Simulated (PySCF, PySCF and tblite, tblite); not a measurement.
# C₇H₇FO: conformers and averaged spectra

Aim: find the conformers of C₇H₇FO (`OCc1ccccc1F`), weigh them, and average their properties.

Programs: PySCF 2.14.0 with density-fitted response routines of our own, and tblite 0.8.0. All values are computed, except where a source is named. Atoms count from 0 throughout.

### 1 The molecule as given

16 atoms, charge 0, multiplicity 1; geometry from: MMFF94s geometry.

Bonds of the start (Å): C1–C2 1.49, C1–H10 1.09, C1–H11 1.09, C2–C3 1.40, C2–C7 1.41, C3–C4 1.40, C3–H12 1.09, C4–C5 1.40, C4–H13 1.09, C5–C6 1.40, C5–H14 1.09, C6–C7 1.40, C6–H15 1.09, C7–F8 1.33, O0–C1 1.44, O0–H9 0.98.

### 2 GFN2-xTB relaxation, conformer 1

What the job is given:

```
{"job": {"xc": "GFN2-xTB", "basis": "xTB", "kind": "relax"}, "charge": 0, "multiplicity": 1}
O      2.707400    -0.850500     0.400600
C      2.040500     0.237300    -0.267100
C      0.563300     0.106800    -0.128200
C     -0.097600    -1.094100    -0.415400
C     -1.488600    -1.200100    -0.303100
C     -2.248900    -0.084700     0.049500
C     -1.608600     1.131700     0.310600
C     -0.216900     1.222300     0.220800
F      0.369700     2.393200     0.467600
H      2.245800    -0.970400     1.260400
H      2.332000     0.223700    -1.314600
H      2.410100     1.157400     0.193300
H      0.476900    -1.974900    -0.690200
H     -1.976400    -2.145000    -0.525900
H     -3.329100    -0.151300     0.126900
H     -2.187300     2.007500     0.603500
```

The run is started by

```sh
OMP_NUM_THREADS=1 python ens_run.py task.json out
```

This one command runs the whole study; its stages follow in the order run.

Output:

```text
step      E/eV     max force
  0    -743.73166    1.516
  1    -743.79547    0.374
  2    -743.81194    0.344
  3    -743.82408    0.262
  4    -743.82872    0.170
  5    -743.83187    0.159
  6    -743.83458    0.133
  7    -743.83700    0.126
  8    -743.83873    0.078
  9    -743.83978    0.084
 10    -743.84053    0.092
 11    -743.84130    0.086
 12    -743.84218    0.081
 13    -743.84306    0.085
 14    -743.84385    0.081
 15    -743.84463    0.088
 16    -743.84550    0.089
 17    -743.84629    0.075
 18    -743.84676    0.061
 19    -743.84703    0.043
 20    -743.84726    0.039
 21    -743.84726    0.039
 22    -743.84737    0.030
 23    -743.84759    0.026
 24    -743.84768    0.033
 25    -743.84793    0.042
 26    -743.84808    0.033
 27    -743.84820    0.027
 28    -743.84833    0.027
 29    -743.84849    0.032
 30    -743.84865    0.032
 31    -743.84879    0.028
 32    -743.84895    0.029
 33    -743.84915    0.038
 34    -743.84938    0.043
 35    -743.84958    0.030
 36    -743.84973    0.034
 37    -743.84989    0.037
 38    -743.85005    0.044
 39    -743.85020    0.040
 40    -743.85038    0.031
 41    -743.85059    0.039
 42    -743.85086    0.041
 43    -743.85110    0.037
 44    -743.85125    0.032
 45    -743.85136    0.031
 46    -743.85150    0.033
 47    -743.85172    0.037
 48    -743.85196    0.043
 49    -743.85217    0.040
 50    -743.85232    0.032
 51    -743.85246    0.034
 52    -743.85262    0.036
 53    -743.85277    0.038
 54    -743.85291    0.040
 55    -743.85310    0.039
 56    -743.85336    0.042
 57    -743.85366    0.060
 58    -743.85396    0.045
 59    -743.85424    0.044
 60    -743.85454    0.044
 61    -743.85485    0.047
 62    -743.85525    0.047
 63    -743.85560    0.047
 64    -743.85590    0.048
 65    -743.85613    0.058
 66    -743.85642    0.052
 67    -743.85681    0.049
 68    -743.85729    0.050
 69    -743.85781    0.055
 70    -743.85830    0.057
 71    -743.85868    0.061
 72    -743.85899    0.043
 73    -743.85922    0.043
 74    -743.85948    0.034
 75    -743.85971    0.035
 76    -743.85994    0.034
 77    -743.86012    0.029
 78    -743.86027    0.021
 79    -743.86036    0.019
 80    -743.86043    0.020
 81    -743.86051    0.019
 82    -743.86058    0.016
 83    -743.86064    0.036
 84    -743.86070    0.032
 85    -743.86084    0.020
 86    -743.86092    0.015
 87    -743.86100    0.017
 88    -743.86103    0.013
 89    -743.86107    0.015
 90    -743.86110    0.014
 91    -743.86112    0.009
 92    -743.86113    0.006
 93    -743.86113    0.004
```

Relaxing gained 0.129 eV and moved the atoms by 0.25 Å on average (rms).

GFN2-xTB relaxation, conformer 2:

What the job is given:

```
{"job": {"xc": "GFN2-xTB", "basis": "xTB", "kind": "relax"}, "charge": 0, "multiplicity": 1}
O     -2.541400    -1.217000    -0.007600
C     -1.978000     0.083100     0.132900
C     -0.465400     0.039600     0.039900
C      0.249900    -1.128000    -0.192600
C      1.644700    -1.108100    -0.266400
C      2.328400     0.099600    -0.147000
C      1.625700     1.282400     0.071300
C      0.242100     1.245700     0.167400
F     -0.424100     2.383500     0.375900
H     -3.515400    -1.097700     0.079500
H     -2.267400     0.464600     1.122700
H     -2.387200     0.720400    -0.639800
H     -0.273600    -2.085200    -0.277500
H      2.198600    -2.030300    -0.447900
H      3.414500     0.128400    -0.212600
H      2.140800     2.228000     0.190400
```

Output:

```text
step      E/eV     max force
  0    -743.72554    1.271
  1    -743.76955    0.475
  2    -743.78020    0.245
  3    -743.78961    0.191
  4    -743.79326    0.159
  5    -743.79569    0.128
  6    -743.79731    0.127
  7    -743.79915    0.116
  8    -743.80056    0.083
  9    -743.80135    0.073
 10    -743.80174    0.047
 11    -743.80202    0.040
 12    -743.80225    0.038
 13    -743.80225    0.038
 14    -743.80234    0.026
 15    -743.80246    0.026
 16    -743.80253    0.027
 17    -743.80270    0.030
 18    -743.80282    0.034
 19    -743.80293    0.042
 20    -743.80305    0.043
 21    -743.80319    0.040
 22    -743.80333    0.029
 23    -743.80343    0.022
 24    -743.80350    0.021
 25    -743.80356    0.020
 26    -743.80359    0.013
 27    -743.80361    0.008
 28    -743.80362    0.005
 29    -743.80362    0.004
 30    -743.80362    0.003
```

Relaxing gained 0.078 eV and moved the atoms by 0.04 Å on average (rms).

### 3 DFT optimisation, start 1: PBE0-D3(BJ)/def2-SVP

What the job is given:

```
{"job": {"kind": "geom", "xc": "PBE0", "basis": "def2-SVP", "d3": "d3bj", "grid": 1, "maxiter": 40}, "charge": 0, "multiplicity": 1}
O      2.715146    -0.955301     0.040420
C      2.030856     0.256450    -0.149200
C      0.528238     0.124777    -0.088539
C     -0.106965    -1.096386    -0.267460
C     -1.486573    -1.195445    -0.211704
C     -2.258005    -0.070248     0.021577
C     -1.649023     1.160552     0.199526
C     -0.271431     1.237251     0.141865
F      0.320058     2.441985     0.320146
H      2.507019    -1.296291     0.917464
H      2.322747     0.604996    -1.145966
H      2.360172     1.013356     0.577699
H      0.497040    -1.970607    -0.460339
H     -1.959959    -2.154945    -0.353690
H     -3.333578    -0.146254     0.064843
H     -2.223341     2.055055     0.381947
```

Output:

```text
step      E/eV     max force
  0    -12114.67834   0.7950
  1    -12114.71371   0.1161
  2    -12114.71435   0.1081
  3    -12114.71443   0.0341
  4    -12114.71449   0.0139
```

It took 76 s on 1 thread of Intel Xeon Platinum 8259CL at 2.50GHz, shared host; peak memory 0.65 GiB.

Relaxing gained 0.036 eV and moved the atoms by 0.02 Å on average (rms).

### 4 DFT optimisation, start 2: PBE0-D3(BJ)/def2-SVP

What the job is given:

```
{"job": {"kind": "geom", "xc": "PBE0", "basis": "def2-SVP", "d3": "d3bj", "grid": 1, "maxiter": 40}, "charge": 0, "multiplicity": 1}
O     -2.499611    -1.221541    -0.009731
C     -1.971479     0.074700     0.142088
C     -0.666575     0.202922    -0.596635
C     -0.369283    -0.550322    -1.721566
C      0.844628    -0.399918    -2.370961
C      1.780591     0.506798    -1.905531
C      1.505402     1.271039    -0.783452
C      0.290577     1.105862    -0.150402
F      0.017737     1.851827     0.948490
H     -3.457754    -1.174332     0.061593
H     -1.797639     0.304109     1.205639
H     -2.671789     0.830491    -0.248245
H     -1.105874    -1.253063    -2.075698
H      1.059189    -0.995075    -3.245435
H      2.726368     0.623427    -2.412143
H      2.214531     1.986276    -0.397777
```

Output:

```text
step      E/eV     max force
  0    -12114.59868   0.8318
  1    -12114.63561   1.0817
  2    -12114.63810   0.4282
  3    -12114.65105   0.1807
  4    -12114.65247   0.4848
  5    -12114.62325   1.9017
  6    -12114.65561   0.1537
  7    -12114.65898   0.0959
  8    -12114.66066   0.3784
  9    -12114.66251   0.1666
 10    -12114.66441   0.1378
 11    -12114.66607   0.5537
 12    -12114.66848   0.1173
 13    -12114.66960   0.0762
 14    -12114.66974   0.3253
 15    -12114.67045   0.0483
 16    -12114.67066   0.0602
 17    -12114.67087   0.0232
```

Run time: 4.6 min. Hardware: 1 thread of Intel Xeon Platinum 8259CL at 2.50GHz, shared host; peak memory 0.66 GiB.

Gain 0.072 eV; displacement 0.21 Å root mean square.

### 5 Shieldings, conformer 1: WP04/pcSseg-1 in chloroform

What the job is given:

```
{"job": {"xc": "WP04", "basis": "pcSseg-1", "solvent": "chloroform", "kind": "nmr", "pop": true}, "charge": 0, "multiplicity": 1}
O      2.707724    -0.963036     0.047746
C      2.038291     0.248391    -0.152000
C      0.535848     0.122767    -0.087559
C     -0.106335    -1.103320    -0.274820
C     -1.495596    -1.205343    -0.220909
C     -2.267499    -0.070019     0.019503
C     -1.650382     1.165771     0.207793
C     -0.265975     1.239682     0.149409
F      0.329168     2.424455     0.329177
H      2.511338    -1.263555     0.942180
H      2.329963     0.601511    -1.155845
H      2.367356     1.034756     0.553130
H      0.515031    -1.981970    -0.462401
H     -1.976822    -2.174357    -0.370051
H     -3.356646    -0.141634     0.062745
H     -2.223063     2.074845     0.400492
```

Output:

```text
coarse grid: 14120 points
cycle   1  E = -455.4678648151  dE =  1.365e+00  |g| = 1.139e+00  |ddm| = 4.027e+00
cycle   2  E = -455.1905327048  dE =  2.773e-01  |g| = 1.684e+00  |ddm| = 2.589e+00
cycle   3  E = -455.6809730278  dE = -4.904e-01  |g| = 2.084e-01  |ddm| = 1.876e+00
cycle   4  E = -455.6905216353  dE = -9.549e-03  |g| = 6.983e-02  |ddm| = 2.574e-01
cycle   5  E = -455.6915951879  dE = -1.074e-03  |g| = 3.277e-02  |ddm| = 8.831e-02
cycle   6  E = -455.6918723319  dE = -2.771e-04  |g| = 4.788e-03  |ddm| = 3.078e-02
cycle   7  E = -455.6918772685  dE = -4.937e-06  |g| = 1.598e-03  |ddm| = 4.944e-03
final grid: 138872 points
cycle   8  E = -455.7927737861  dE = -7.028e-05  |g| = 1.018e-02  |ddm| = 7.033e-02
cycle   9  E = -455.7927480116  dE =  2.577e-05  |g| = 1.569e-02  |ddm| = 2.220e-02
cycle  10  E = -455.7927958759  dE = -4.786e-05  |g| = 1.570e-03  |ddm| = 1.412e-02
cycle  11  E = -455.7927963800  dE = -5.041e-07  |g| = 2.652e-04  |ddm| = 1.560e-03
cycle  12  E = -455.7927963860  dE = -6.007e-09  |g| = 2.159e-04  |ddm| = 4.210e-04
cycle  13  E = -455.7927963987  dE = -1.271e-08  |g| = 2.553e-05  |ddm| = 2.110e-04
cycle  14  E = -455.7927963989  dE = -1.357e-10  |g| = 9.624e-06  |ddm| = 2.459e-05
converged SCF energy = -455.7927963989

GIAO shielding tensors (ppm)
atom      isotropic    diamagn.    paramagn.     s11        s22        s33       span
  0 O      298.340     390.871     -92.532    255.510    284.615    354.894     99.384
  1 C      109.461     241.785    -132.324     85.102     96.501    146.781     61.679
  2 C       35.810     265.912    -230.101    -35.004     -2.449    144.884    179.888
  3 C       39.972     252.949    -212.977    -67.006     20.843    166.078    233.084
  4 C       42.378     255.075    -212.697    -66.439     28.918    164.656    231.095
  5 C       38.590     255.294    -216.704    -67.618     22.966    160.422    228.040
  6 C       52.032     257.873    -205.841    -33.652     35.098    154.651    188.304
  7 C        4.852     251.863    -247.011    -76.937     22.247     69.246    146.183
  8 F      304.538     481.248    -176.710    230.470    293.060    390.084    159.614
  9 H       30.589      32.206      -1.617     22.953     27.409     41.405     18.452
 10 H       27.018      27.562      -0.544     22.462     27.616     30.978      8.517
 11 H       26.600      29.071      -2.471     20.251     27.792     31.756     11.505
 12 H       23.909      33.399      -9.490     19.716     22.724     29.287      9.570
 13 H       24.348      30.614      -6.266     20.969     24.951     27.123      6.154
 14 H       24.316      29.560      -5.244     20.958     25.104     26.885      5.927
 15 H       24.552      29.830      -5.279     20.988     24.928     27.739      6.751
```

Wall time 41 s (1 thread of Intel Xeon Platinum 8259CL at 2.50GHz, shared host); peak memory 1.1 GiB.

In short: HOMO -8.30 eV, LUMO -2.56 eV; dipole 2.07 D.

### 6 Single-point energy, conformer 1: CAM-B3LYP/def2-SVPD in chloroform

The job, as its differences from that of step 5:

```diff
@@ -1,2 +1,2 @@
-{"job": {"xc": "WP04", "basis": "pcSseg-1", "solvent": "chloroform", "kind": "nmr", "pop": true}, "charge": 0, "multiplicity": 1}
+{"job": {"xc": "CAM-B3LYP", "basis": "def2-SVPD", "solvent": "chloroform", "kind": "sp"}, "charge": 0, "multiplicity": 1}
 O      2.707724    -0.963036     0.047746
```

Output:

```text
coarse grid: 14120 points
cycle   1  E = -445.3336780885  dE =  1.684e+00  |g| = 7.067e-01  |ddm| = 1.315e+01
cycle   2  E = -445.3037785534  dE =  2.990e-02  |g| = 8.549e-01  |ddm| = 2.842e+00
cycle   3  E = -445.4326597663  dE = -1.289e-01  |g| = 6.195e-02  |ddm| = 1.404e+00
cycle   4  E = -445.4333787110  dE = -7.189e-04  |g| = 2.709e-02  |ddm| = 2.486e-01
cycle   5  E = -445.4335497836  dE = -1.711e-04  |g| = 7.172e-03  |ddm| = 1.112e-01
cycle   6  E = -445.4335612730  dE = -1.149e-05  |g| = 1.753e-03  |ddm| = 3.122e-02
cycle   7  E = -445.4335620202  dE = -7.472e-07  |g| = 5.206e-04  |ddm| = 7.064e-03
final grid: 138872 points
cycle   8  E = -445.5194898823  dE = -4.158e-05  |g| = 3.670e-03  |ddm| = 1.858e-01
cycle   9  E = -445.5194900148  dE = -1.325e-07  |g| = 4.004e-03  |ddm| = 2.329e-02
cycle  10  E = -445.5194929739  dE = -2.959e-06  |g| = 4.739e-04  |ddm| = 8.658e-03
cycle  11  E = -445.5194930123  dE = -3.845e-08  |g| = 1.501e-04  |ddm| = 1.501e-03
cycle  12  E = -445.5194930179  dE = -5.557e-09  |g| = 2.772e-05  |ddm| = 6.043e-04
cycle  13  E = -445.5194930181  dE = -1.990e-10  |g| = 1.378e-05  |ddm| = 1.160e-04
converged SCF energy = -445.5194930181
```

It took 31 s on 1 thread of Intel Xeon Platinum 8259CL at 2.50GHz, shared host; peak memory 1.1 GiB.

Key values: HOMO -8.36 eV, LUMO 0.56 eV; dipole 2.07 D.

### 7 Shieldings, conformer 2: WP04/pcSseg-1 in chloroform

What the job is given:

```
{"job": {"xc": "WP04", "basis": "pcSseg-1", "solvent": "chloroform", "kind": "nmr", "pop": false}, "charge": 0, "multiplicity": 1}
O     -2.694532    -1.022318    -0.379516
C     -1.961237     0.040826     0.156745
C     -0.661512     0.182350    -0.581696
C     -0.330625    -0.619781    -1.673846
C      0.883925    -0.454179    -2.339715
C      1.785315     0.521081    -1.918705
C      1.475111     1.333202    -0.827845
C      0.262602     1.147670    -0.182224
F     -0.046101     1.919690     0.868228
H     -3.533884    -1.074449     0.085443
H     -1.740006    -0.105147     1.234021
H     -2.510119     1.002837     0.085150
H     -1.049452    -1.378109    -1.986965
H      1.126390    -1.092257    -3.192307
H      2.737132     0.654753    -2.437671
H      2.156012     2.107031    -0.468862
```

Output:

```text
coarse grid: 14120 points
cycle   1  E = -455.4647721995  dE =  1.377e+00  |g| = 1.142e+00  |ddm| = 4.044e+00
cycle   2  E = -455.1893555173  dE =  2.754e-01  |g| = 1.680e+00  |ddm| = 2.462e+00
cycle   3  E = -455.6808222086  dE = -4.915e-01  |g| = 1.931e-01  |ddm| = 1.721e+00
cycle   4  E = -455.6888112058  dE = -7.989e-03  |g| = 6.845e-02  |ddm| = 2.341e-01
cycle   5  E = -455.6898539924  dE = -1.043e-03  |g| = 3.174e-02  |ddm| = 8.637e-02
cycle   6  E = -455.6901121611  dE = -2.582e-04  |g| = 4.472e-03  |ddm| = 2.934e-02
cycle   7  E = -455.6901165403  dE = -4.379e-06  |g| = 1.267e-03  |ddm| = 4.431e-03
final grid: 138872 points
cycle   8  E = -455.7914991375  dE = -6.493e-05  |g| = 1.055e-02  |ddm| = 6.891e-02
cycle   9  E = -455.7914725098  dE =  2.663e-05  |g| = 1.628e-02  |ddm| = 2.253e-02
cycle  10  E = -455.7915219518  dE = -4.944e-05  |g| = 1.488e-03  |ddm| = 1.440e-02
cycle  11  E = -455.7915224077  dE = -4.559e-07  |g| = 2.479e-04  |ddm| = 1.507e-03
cycle  12  E = -455.7915224129  dE = -5.173e-09  |g| = 1.961e-04  |ddm| = 3.717e-04
cycle  13  E = -455.7915224234  dE = -1.049e-08  |g| = 2.941e-05  |ddm| = 1.928e-04
cycle  14  E = -455.7915224235  dE = -1.932e-10  |g| = 1.107e-05  |ddm| = 2.885e-05
converged SCF energy = -455.7915224235

GIAO shielding tensors (ppm)
atom      isotropic    diamagn.    paramagn.     s11        s22        s33       span
  0 O      307.272     387.991     -80.719    273.180    277.294    371.341     98.161
  1 C      109.237     244.223    -134.986     87.747     94.651    145.312     57.565
  2 C       37.813     263.763    -225.951    -36.180      4.503    145.115    181.296
  3 C       40.613     249.415    -208.801    -65.822     19.627    168.035    233.857
  4 C       42.620     254.369    -211.749    -66.274     29.268    164.866    231.140
  5 C       39.509     254.474    -214.965    -66.755     24.776    160.508    227.264
  6 C       52.745     257.408    -204.663    -32.869     36.134    154.971    187.839
  7 C        5.007     249.601    -244.594    -76.501     22.765     68.756    145.257
  8 F      305.234     480.904    -175.669    232.633    297.177    385.893    153.260
  9 H       29.964      28.023       1.941     19.676     26.513     43.703     24.028
 10 H       26.625      31.046      -4.421     20.872     27.867     31.136     10.264
 11 H       26.669      28.230      -1.560     21.099     27.909     31.000      9.901
 12 H       23.911      32.087      -8.177     19.202     22.854     29.676     10.475
 13 H       24.372      29.196      -4.824     20.974     24.973     27.169      6.194
 14 H       24.339      28.771      -4.432     20.944     25.173     26.900      5.955
 15 H       24.564      30.255      -5.691     20.991     24.946     27.754      6.763
```

Run time: 37 s. Hardware: 1 thread of Intel Xeon Platinum 8259CL at 2.50GHz, shared host; peak memory 1.1 GiB.

In short: HOMO -8.18 eV, LUMO -2.43 eV; dipole 0.75 D.

### 8 Single-point energy, conformer 2: CAM-B3LYP/def2-SVPD in chloroform

The job, as its differences from that of step 7:

```diff
@@ -1,2 +1,2 @@
-{"job": {"xc": "WP04", "basis": "pcSseg-1", "solvent": "chloroform", "kind": "nmr", "pop": false}, "charge": 0, "multiplicity": 1}
+{"job": {"xc": "CAM-B3LYP", "basis": "def2-SVPD", "solvent": "chloroform", "kind": "sp"}, "charge": 0, "multiplicity": 1}
 O     -2.694532    -1.022318    -0.379516
```

Output:

```text
coarse grid: 14120 points
cycle   1  E = -445.3338950771  dE =  1.694e+00  |g| = 7.055e-01  |ddm| = 1.428e+01
cycle   2  E = -445.3045113090  dE =  2.938e-02  |g| = 8.518e-01  |ddm| = 2.684e+00
cycle   3  E = -445.4327848579  dE = -1.283e-01  |g| = 5.913e-02  |ddm| = 1.347e+00
cycle   4  E = -445.4334418910  dE = -6.570e-04  |g| = 2.552e-02  |ddm| = 2.469e-01
cycle   5  E = -445.4335930240  dE = -1.511e-04  |g| = 6.387e-03  |ddm| = 1.065e-01
cycle   6  E = -445.4336022835  dE = -9.259e-06  |g| = 1.391e-03  |ddm| = 2.580e-02
final grid: 138872 points
cycle   7  E = -445.5198472152  dE = -3.900e-05  |g| = 4.814e-03  |ddm| = 1.681e-01
cycle   8  E = -445.5198460533  dE =  1.162e-06  |g| = 5.776e-03  |ddm| = 2.542e-02
cycle   9  E = -445.5198516879  dE = -5.635e-06  |g| = 3.815e-04  |ddm| = 9.073e-03
cycle  10  E = -445.5198517148  dE = -2.694e-08  |g| = 1.692e-04  |ddm| = 1.427e-03
cycle  11  E = -445.5198517218  dE = -6.964e-09  |g| = 3.655e-05  |ddm| = 5.954e-04
cycle  12  E = -445.5198517221  dE = -3.723e-10  |g| = 1.245e-05  |ddm| = 1.389e-04
converged SCF energy = -445.5198517221
```

Run time: 33 s. Hardware: 1 thread of Intel Xeon Platinum 8259CL at 2.50GHz, shared host; peak memory 1.1 GiB.

This run: HOMO -8.24 eV, LUMO 0.71 eV; dipole 0.81 D.

(Continued in part 2 of 3.)
